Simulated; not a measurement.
What does this script print? It uses an electronic-structure code, Python API.

`methods.py`:
```python
"""C2H4BFSe at several levels of theory."""

from pathlib import Path

import dft as az
from ase import Atoms
import numpy as np

atoms = Atoms(["C", "C", "Se", "B", "F", "H", "H", "H", "H"], positions=[
    [0.5522, 0.7376, 1.0063],
    [-0.2177, 0.1069, 0.0898],
    [-1.9276, -0.6728, 0.584],
    [0.3674, -0.042, -1.3886],
    [-0.4921, -0.7929, -2.3673],
    [0.1421, 0.9035, 2.011],
    [1.4836, 1.2378, 0.7396],
    [-1.1473, -1.9623, 0.9844],
    [1.3277, 0.4379, -1.6762],
])
c2h4bfse = az.Crystal.molecule_from_ase(atoms)

setup = c2h4bfse.calculation().basis(gaussian="def2-SVP")

print("functional    E (Ha)        dipole (D)   HOMO (eV)  LUMO (eV)")
for name in ["lda", "pbe0", "hse06", "cam_b3lyp"]:
    rep = setup.functional(name).forces().orbitals().run(threads=1, pin="off", runs_dir="runs").report
    lines = Path(rep["orbitals_path"]).read_text().splitlines()
    field_of = lambda key: [line.split("=")[1].strip() for line in lines if line.startswith(key)]
    orbitals = [(27.211386 * float(e), s, float(n)) for e, s, n in zip(field_of("Ene="), field_of("Spin="), field_of("Occup="))]
    homo = max(e for e, _, n in orbitals if n > 0.5)
    lumo = min(e for e, _, n in orbitals if n < 0.5)
    dipole = 4.803205 * np.linalg.norm(rep["charge_distribution"]["dipole_moment_e_ang"])
    print(f"{name:10s} {rep['free_energy_ev'] / 27.211386246:14.6f} {dipole:9.3f} {homo:11.3f} {lumo:10.3f}")
```

```console
$ python methods.py
functional    E (Ha)        dipole (D)   HOMO (eV)  LUMO (eV)
lda          -2599.326430     2.595      -5.498     -3.351
pbe0         -2603.896543     2.857      -6.603     -2.187
hse06        -2603.889566     2.855      -6.203     -2.574
cam_b3lyp    -2604.440896     2.800      -7.877     -0.961
```

Total energies depend on the basis set; only differences at equal settings carry meaning. The geometry is a force-field or estimated start, not a minimum of this method, and the basis set is short of its limit. A lower total doesn't mark the better method: functionals have no common bound, and MP2 and coupled cluster aren't variational. Levels such as HOMO and LUMO are orbital energies: with these approximate functionals they aren't the ionisation energy and electron affinity, and their gap isn't the fundamental gap. hse06 follows the composition of plane-wave codes, whose totals differ by tens of mHa, up to about 0.1 Ha, from the form usual in Gaussian-basis programs (wpbeh). It ran for 33 s on 1 thread of Arm Neoverse N1 (shared host), peak memory 0.34 GiB.
